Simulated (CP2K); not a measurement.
# CH3I (SMILES CI), step by step

Wanted: a structure relaxation (GFN2-xTB), then vibrational wavenumbers, then a saddle-point search of CH3I. 

The calculation is run with CP2K 2026.2.

## 1. The system as given

CH3I has 5 atoms, charge 0, and is taken as a singlet. SMILES: `CI`. The shape is that of a GFN2-xTB optimisation. The run starts from this shape.

Bond lengths: C1–I2 2.143 Å, C1–H3 1.083 Å, C1–H4 1.083 Å, C1–H5 1.083 Å. Angles: I2–C1–H3 108.2°, I2–C1–H4 108.2°, I2–C1–H5 108.2°, H3–C1–H4 110.7°, H3–C1–H5 110.7°, H4–C1–H5 110.7°.

## 2. A geometry optimisation at GFN2-xTB (run 1)

molecule.inp reads:

```
&GLOBAL
 PROJECT molecule
 RUN_TYPE GEO_OPT
 PRINT_LEVEL LOW
&END GLOBAL

&FORCE_EVAL
 METHOD Quickstep
 &DFT
  CHARGE 0
  MULTIPLICITY 1
  ! Quickstep
  &QS
   METHOD XTB
   EPS_DEFAULT 1.0E-10
   &XTB
    GFN_TYPE TBLITE
    &TBLITE
     METHOD GFN2
    &END TBLITE
    CHECK_ATOMIC_CHARGES F
   &END XTB
  &END QS
  &POISSON
   PERIODIC NONE
   POISSON_SOLVER ANALYTIC
  &END POISSON
  ! SCF settings
  &SCF
   SCF_GUESS ATOMIC
   EPS_SCF 1.0E-07
   MAX_SCF 150
   ADDED_MOS 2
   &DIAGONALIZATION
    ALGORITHM STANDARD
   &END DIAGONALIZATION
   &MIXING
    METHOD DIRECT_P_MIXING
    ALPHA 0.4
   &END MIXING
  &END SCF
  &PRINT
   &MOMENTS
    PERIODIC F
    REFERENCE COM
    MAX_MOMENT 1
   &END MOMENTS
   &MULLIKEN OFF
   &END MULLIKEN
   &HIRSHFELD OFF
   &END HIRSHFELD
  &END PRINT
 &END DFT
 &SUBSYS
  &CELL
   ABC [angstrom] 17.7 18.3 18.4
   PERIODIC NONE
  &END CELL
  &COORD
   UNIT bohr
   C     -0.0825432    -0.3046805     0.2867470
   I      0.7014852     2.5883201    -2.4364239
   H      1.4259873    -1.6840861     0.2060557
   H     -0.1692061     0.5652738     2.1362787
   H     -1.8757233    -1.1648083    -0.1926576
  &END COORD
  &TOPOLOGY
   &CENTER_COORDINATES
   &END CENTER_COORDINATES
  &END TOPOLOGY
 &END SUBSYS
&END FORCE_EVAL

! ionic moves
&MOTION
 &GEO_OPT
  OPTIMIZER BFGS
  MAX_ITER 100
  MAX_FORCE 1.0E-04
  RMS_FORCE 6.7E-05
 &END GEO_OPT
 ! extra output
 &PRINT
  &TRAJECTORY
   &EACH
    GEO_OPT 1
   &END EACH
  &END TRAJECTORY
  &FORCES ON
   &EACH
    GEO_OPT 1
   &END EACH
  &END FORCES
  &RESTART OFF
  &END RESTART
  &RESTART_HISTORY OFF
  &END RESTART_HISTORY
 &END PRINT
&END MOTION
```

On the command line:

```sh
OMP_NUM_THREADS=1 cp2k.psmp -i molecule.inp > molecule.out 2>&1
```

The log of the run:

```text
CP2K| version string:                                       CP2K version 2026.2
 CP2K| Input file name                                              molecule.inp

[... 99 lines left out ...]
  Core Hamiltonian energy:                                     -7.53856519123143
[... 42 lines left out ...]
  Step     Update method      Time    Convergence         Total energy    Change
[... 28 lines left out ...]
 TB_DIPOLE| Derivative [a.u.]       0.00000000       0.00000000       0.00000000
[... 58 lines left out ...]
  Step     Update method      Time    Convergence         Total energy    Change
[... 21 lines left out ...]
 TB_DIPOLE| Derivative [a.u.]       0.00000000       0.00000000       0.00000000
[... 29 lines left out ...]
 -------------------------------------------------------------------------------
```

Run time: 0.88 s. Hardware: 1 thread of Intel Xeon 6975P-C (Granite Rapids), shared host; peak memory 0.19 GiB.

## 3. Vibrational wavenumbers at GFN2-xTB (run 2)

run.inp reads:

```
&GLOBAL
 PROJECT_NAME run
 RUN_TYPE VIBRATIONAL_ANALYSIS
 PRINT_LEVEL LOW
&END GLOBAL
&FORCE_EVAL
 METHOD QUICKSTEP
 &DFT
  ! Quickstep
  &QS
   METHOD XTB
   EPS_DEFAULT 1.0E-10
   &XTB
    GFN_TYPE TBLITE
    &TBLITE
     METHOD GFN2
    &END TBLITE
    CHECK_ATOMIC_CHARGES F
   &END XTB
  &END QS
  ! cluster boundary conditions
  &POISSON
   PERIODIC NONE
   POISSON_SOLVER ANALYTIC
  &END POISSON
  ! SCF settings
  &SCF
   SCF_GUESS ATOMIC
   EPS_SCF 1.0E-08
   MAX_SCF 150
   ADDED_MOS 2
   &DIAGONALIZATION
    ALGORITHM STANDARD
   &END DIAGONALIZATION
   &MIXING
    METHOD DIRECT_P_MIXING
    ALPHA 0.4
   &END MIXING
  &END SCF
  &PRINT
   &MOMENTS
    PERIODIC F
    REFERENCE COM
    MAX_MOMENT 1
   &END MOMENTS
   &MULLIKEN OFF
   &END MULLIKEN
   &HIRSHFELD OFF
   &END HIRSHFELD
  &END PRINT
 &END DFT
 &SUBSYS
  ! box in angstrom
  &CELL
   ABC 17.7 18.3 18.4
   PERIODIC NONE
  &END CELL
  &COORD
   UNIT bohr
   C     16.8663612    16.5341814    17.8223699
   I     17.6504559    19.4273540    15.0989401
   H     18.3749239    15.1547399    17.7416616
   H     16.7797740    17.4041036    19.6719412
   H     15.0732058    15.6740234    17.3428519
  &END COORD
  &TOPOLOGY
   &CENTER_COORDINATES
   &END CENTER_COORDINATES
  &END TOPOLOGY
 &END SUBSYS
&END FORCE_EVAL
! normal modes by finite differences
&VIBRATIONAL_ANALYSIS
 DX 0.01
 INTENSITIES T
 NPROC_REP 1
 ! extra output
 &PRINT
  &PROGRAM_RUN_INFO ON
  &END PROGRAM_RUN_INFO
 &END PRINT
&END VIBRATIONAL_ANALYSIS
```

On the command line:

```sh
OMP_NUM_THREADS=1 cp2k.psmp -i run.inp -o run.out
```

The log of the run:

```text
CP2K| version string:                                       CP2K version 2026.2
 CP2K| Input file name                                                   run.inp

[... 90 lines left out ...]
  Dipole moment [Debye]
[... 59 lines left out ...]
  Dipole moment [Debye]
[... 59 lines left out ...]
  Dipole moment [Debye]
[... 59 lines left out ...]
  Dipole moment [Debye]
[... 59 lines left out ...]
  Dipole moment [Debye]
[... 84 lines left out ...]
 VIB| Hessian in cartesian coordinates (mass weighted)
[... 108 lines left out ...]
 -------------------------------------------------------------------------------
```

It took 1.3 s on 1 thread of Intel Xeon 6975P-C (Granite Rapids), shared host; peak memory 0.19 GiB.

## 4. A transition-state search at GFN2-xTB (run 3)

calc.inp reads:

```
&GLOBAL
  PROJECT_NAME calc
  RUN_TYPE GEO_OPT
  PRINT_LEVEL LOW
&END GLOBAL

&FORCE_EVAL
  METHOD Quickstep
  &DFT
    CHARGE 0
    MULTIPLICITY 1
    &QS
      METHOD XTB
      EPS_DEFAULT 1.0E-10
      &XTB
        GFN_TYPE TBLITE
        &TBLITE
          METHOD GFN2
        &END TBLITE
        CHECK_ATOMIC_CHARGES F
      &END XTB
    &END QS
    &POISSON
      PERIODIC NONE
      POISSON_SOLVER ANALYTIC
    &END POISSON
    &SCF
      SCF_GUESS ATOMIC
      EPS_SCF 1.0E-08
      MAX_SCF 150
      ADDED_MOS 2
      &DIAGONALIZATION
        ALGORITHM STANDARD
      &END DIAGONALIZATION
      &MIXING
        METHOD DIRECT_P_MIXING
        ALPHA 0.4
      &END MIXING
    &END SCF
    &PRINT
      &MOMENTS
        PERIODIC F
        REFERENCE COM
        MAX_MOMENT 1
      &END MOMENTS
      &MULLIKEN OFF
      &END MULLIKEN
      &HIRSHFELD OFF
      &END HIRSHFELD
    &END PRINT
  &END DFT
  &SUBSYS
    &CELL
      ABC [angstrom] 17.8 18.7 18.9
      PERIODIC NONE
    &END CELL
    &COORD
      UNIT bohr
      C     16.6102353    15.5892314    18.7119415
      I     17.6795765    19.5347981    14.9977944
      H     18.2214385    14.3701615    18.4369429
      H     16.5760766    16.6894262    20.4282002
      H     14.8159649    14.9055209    18.0257536
    &END COORD
    &TOPOLOGY
      &CENTER_COORDINATES
      &END CENTER_COORDINATES
    &END TOPOLOGY
  &END SUBSYS
&END FORCE_EVAL

&MOTION
  &GEO_OPT
    TYPE TRANSITION_STATE
    OPTIMIZER CG
    MAX_ITER 60
    MAX_FORCE 6.0E-4
    RMS_FORCE 4.0E-4
    &CG
      &LINE_SEARCH
        TYPE 2PNT
        &2PNT
          MAX_ALLOWED_STEP 0.15
          LINMIN_GRAD_ONLY T
        &END 2PNT
      &END LINE_SEARCH
    &END CG
    &TRANSITION_STATE
      METHOD DIMER
      &DIMER
        DR [angstrom] 0.01
        INTERPOLATE_GRADIENT T
        ANGLE_TOLERANCE [deg] 5.0
        &ROT_OPT
          OPTIMIZER CG
          MAX_ITER 10
          &CG
            &LINE_SEARCH
              TYPE 2PNT
              &2PNT
                MAX_ALLOWED_STEP 0.15
              &END 2PNT
            &END LINE_SEARCH
          &END CG
        &END ROT_OPT
        &DIMER_VECTOR
           -0.11295  -0.41670   0.39228
            0.01284   0.04738  -0.04460
           -0.06768  -0.34598   0.30661
           -0.08983  -0.31516   0.33350
           -0.11344  -0.33890   0.30115
        &END DIMER_VECTOR
      &END DIMER
    &END TRANSITION_STATE
  &END GEO_OPT
  &PRINT
    &TRAJECTORY
      &EACH
        GEO_OPT 1
      &END EACH
    &END TRAJECTORY
    &FORCES ON
      &EACH
        GEO_OPT 1
      &END EACH
    &END FORCES
    &RESTART OFF
    &END RESTART
    &RESTART_HISTORY OFF
    &END RESTART_HISTORY
  &END PRINT
&END MOTION
```

On the command line:

```sh
OMP_NUM_THREADS=1 cp2k.psmp calc.inp > calc.out
```

The log of the run:

```text
CP2K| version string:                                       CP2K version 2026.2
 CP2K| Input file name                                                  calc.inp

[... 167 lines left out ...]
  Repulsive potential energy:                                   0.05495419976009
[... 604 lines left out ...]
  Non-self consistent dispersion energy:                        0.00000018350802
[... 612 lines left out ...]
  Non-self consistent dispersion energy:                        0.00000086271014
[... 660 lines left out ...]
  Self-consistent dispersion energy:                           -0.00096000432220
[... 648 lines left out ...]
 write_final_structure: Done!
[... 22 lines left out ...]
 -------------------------------------------------------------------------------
```

Run time: 7.8 s. Hardware: 1 thread of Intel Xeon 6975P-C (Granite Rapids), shared host; peak memory 0.18 GiB.

No converged result was reached.

## 5. Outcome

| quantity | value |
| --- | --- |
| run 1, GFN2-xTB: total energy at the end | -7.47337 Eh |
| run 1, GFN2-xTB: dipole moment (from atomic charges alone) | 1.73 D |
| run 2, GFN2-xTB: lowest harmonic wavenumber | 575 cm⁻¹ |
| run 2, GFN2-xTB: highest harmonic wavenumber | 3077 cm⁻¹ |
| run 2, GFN2-xTB: zero-point energy | 94.9 kJ/mol |
| run 3, GFN2-xTB | no result (not converged) |

**Reading.** The optimisation (run 1, GFN2-xTB) took 1 steps and changed the energy by -0.000 eV. All 9 modes are real, so the shape is a minimum at this level. 1 of the 3 runs gave no usable result.
